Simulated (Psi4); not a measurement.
# InNH3Cl (SMILES [NH2][InH][Cl]) at HSE06/def2-SVPD (core potential)

Aim: the vertical singlet–triplet gap of InNH3Cl at HSE06/def2-SVPD (core potential), from 2 runs. 

The calculation is run with Psi4 1.11.

1 further run of the same task is left out (set aside as unsound or not needed).

## Step 1: The molecule

InNH3Cl: 6 atoms, total charge 0, spin state singlet. SMILES: `[NH2][InH][Cl]`. The shape is that of a PBE0-D4/def2-TZVP optimisation.

Bond lengths: N1–In2 1.995 Å, In2–Cl3 2.339 Å, N1–H4 1.007 Å, N1–H5 1.008 Å, In2–H6 1.693 Å. Angles: N1–In2–Cl3 109.2°, N1–In2–H6 131.5°, Cl3–In2–H6 119.1°, In2–N1–H4 121.6°, In2–N1–H5 118.5°, H4–N1–H5 111.0°.

## Step 2: The energy at HSE06/def2-SVPD (core potential)

File calc.dat:

```
memory 2200 mb

molecule mol {
  0 1
  N
  In 1 1.995092
  Cl 2 2.338841 1 109.21054
  H 1 1.007319 2 121.55473 3 -161.39576
  H 1 1.008088 4 110.99422 2 -146.64709
  H 2 1.693091 1 131.52947 4 23.85832
  units angstrom
  symmetry c1
}

set {
  basis def2-SVPD
  reference rks
  puream true
  e_convergence 1e-09
  d_convergence 1e-08
  scf_type pk
  dft_radial_points 99
  dft_spherical_points 590
}

energy("hse06")
```

Command:

```console
$ psi4 calc.dat calc.out -n 1
```

calc.out:

```text
[...]
    !!!  WARNING: ECP capability is in beta. Please check occupations closely.  !!!
[...]
  Running in c1 symmetry.
[...]
  Nuclear repulsion =  168.696253894361064
[...]
  Multiplicity = 1
[...]
  Nalpha       = 24
  Nbeta        = 24
[...]
    Number of basis functions: 103
[...]
   @RKS iter   1:  -706.15951490645705   -6.91077e-01   8.91418e-03 ADIIS/DIIS
[...]
   @RKS iter  12:  -706.56455739780995   -1.10276e-11   5.37767e-09 DIIS
[...]
    Orbital Energies [Eh]
    ---------------------
    Doubly Occupied:
       1A   -101.649258     2A    -14.373527     3A     -9.490936
       4A     -7.227441     5A     -7.222731     6A     -7.222040
       7A     -4.726960     8A     -3.126776     9A     -3.120511
      10A     -3.116630    11A     -0.853763    12A     -0.823752
      13A     -0.795366    14A     -0.793972    15A     -0.790706
      16A     -0.776455    17A     -0.755793    18A     -0.483528
      19A     -0.449925    20A     -0.357536    21A     -0.331535
      22A     -0.309223    23A     -0.297438    24A     -0.264896
[...]
  @RKS Final Energy:  -706.56455739780995
   => Energetics <=
    Nuclear Repulsion Energy =            168.6962538943610639
    One-Electron Energy =               -1382.7670079077142873
    Two-Electron Energy =                 548.3087607272001378
    DFT Exchange-Correlation Energy =     -40.8025641116567712
    Empirical Dispersion Energy =           0.0000000000000000
    VV10 Nonlocal Energy =                  0.0000000000000000
    Total Energy =                       -706.5645573978099492
[...]
 Multipole Moments:
 ------------------------------------------------------------------------------------
     Multipole            Electronic (a.u.)      Nuclear  (a.u.)        Total (a.u.)
 ------------------------------------------------------------------------------------
 L = 1.  Multiply by 2.5417464519 to convert [e a0] to [Debye]
 Dipole X            :         -0.2982458            0.5619630            0.2637172
 Dipole Y            :         28.4363448          -27.3284358            1.1079090
 Dipole Z            :          5.7964798           -6.3118145           -0.5153347
 Magnitude           :                                                    1.2500316
[...]
```

Wall time 52 s (1 thread of Intel Xeon Platinum 8259CL at 2.50GHz (Skylake/Cascade Lake), shared host); peak memory 0.97 GiB.

## Step 3: The triplet

File job.dat:

```
memory 2.2 GB

molecule {
  0 3
  N
  In 1 r2
  Cl 2 r3 1 a3
  H 1 r4 2 a4 3 d4
  H 1 r5 4 a5 2 d5
  H 2 r6 1 a6 4 d6

  r2 = 1.995092
  r3 = 2.338841
  a3 = 109.21054
  r4 = 1.007319
  a4 = 121.55473
  d4 = -161.39576
  r5 = 1.008088
  a5 = 110.99422
  d5 = -146.64709
  r6 = 1.693091
  a6 = 131.52947
  d6 = 23.85832
  symmetry c1
}

set globals {
  basis                def2-SVPD
  reference            uks
  puream               true
  e_convergence        1e-09
  d_convergence        1e-08
  scf_type             pk
  dft_radial_points    99
  dft_spherical_points 590
  maxiter              100
}

energy('hse06')
```

Command:

```console
$ psi4 -n 1 job.dat job.out
```

job.out:

```text
[...]
    !!!  WARNING: ECP capability is in beta. Please check occupations closely.  !!!
[...]
  Running in c1 symmetry.
[...]
  Nuclear repulsion =  168.696253894361064
[...]
  Multiplicity = 3
[...]
  Nalpha       = 25
  Nbeta        = 23
[...]
    Number of basis functions: 103
[...]
   @UKS iter   1:  -705.79036798537732   -3.21930e-01   9.82432e-03 ADIIS/DIIS
[...]
   @UKS iter  21:  -706.39399266382509    2.34195e-11   2.16408e-09 DIIS
[...]
   @S^2 Observed:                2.005649528E+00
[...]
    Orbital Energies [Eh]
    ---------------------
    Alpha Occupied:
       1A   -101.645091     2A    -14.516904     3A     -9.486896
       4A     -7.223024     5A     -7.219558     6A     -7.217985
       7A     -4.714193     8A     -3.109847     9A     -3.109454
      10A     -3.105587    11A     -0.984754    12A     -0.816127
      13A     -0.785910    14A     -0.785079    15A     -0.781441
      16A     -0.776354    17A     -0.752474    18A     -0.600407
      19A     -0.515337    20A     -0.448695    21A     -0.382421
      22A     -0.326244    23A     -0.305197    24A     -0.296591
      25A     -0.105230
    Alpha Virtual:
[...]
  @UKS Final Energy:  -706.39399266382509
   => Energetics <=
    Nuclear Repulsion Energy =            168.6962538943610639
    One-Electron Energy =               -1381.9051589701989542
    Two-Electron Energy =                 547.5837060824804894
    DFT Exchange-Correlation Energy =     -40.7687936704676162
    Empirical Dispersion Energy =           0.0000000000000000
    VV10 Nonlocal Energy =                  0.0000000000000000
    Total Energy =                       -706.3939926638250881
[...]
 Multipole Moments:
 ------------------------------------------------------------------------------------
     Multipole            Electronic (a.u.)      Nuclear  (a.u.)        Total (a.u.)
 ------------------------------------------------------------------------------------
 L = 1.  Multiply by 2.5417464519 to convert [e a0] to [Debye]
 Dipole X            :         -1.3274843            0.5619630           -0.7655212
 Dipole Y            :         28.1475505          -27.3284358            0.8191146
 Dipole Z            :          4.2984457           -6.3118145           -2.0133688
 Magnitude           :                                                    2.3044795
[...]
```

It took 1.7 min on 1 thread of Intel Xeon Platinum 8259CL at 2.50GHz (Skylake/Cascade Lake), shared host; peak memory 0.97 GiB.

## Step 4: Outcome

Level: HSE06/def2-SVPD (core potential).

| quantity | value |
| --- | --- |
| singlet: total energy | -706.56456 Eh |
| singlet: dipole moment | 3.18 D |
| singlet: HOMO energy | -7.21 eV |
| singlet: LUMO energy | -1.71 eV |
| singlet: HOMO–LUMO gap | 5.50 eV |
| triplet: total energy | -706.39399 Eh |
| triplet: dipole moment | 5.86 D |
| triplet: HOMO energy (highest over α and β) | -2.86 eV |
| triplet: ⟨S²⟩ | 2.006 |
| vertical energy of the triplet above the singlet | 4.641 eV |

What this shows: At this shape the triplet lies 4.64 eV (107 kcal/mol) above the singlet.
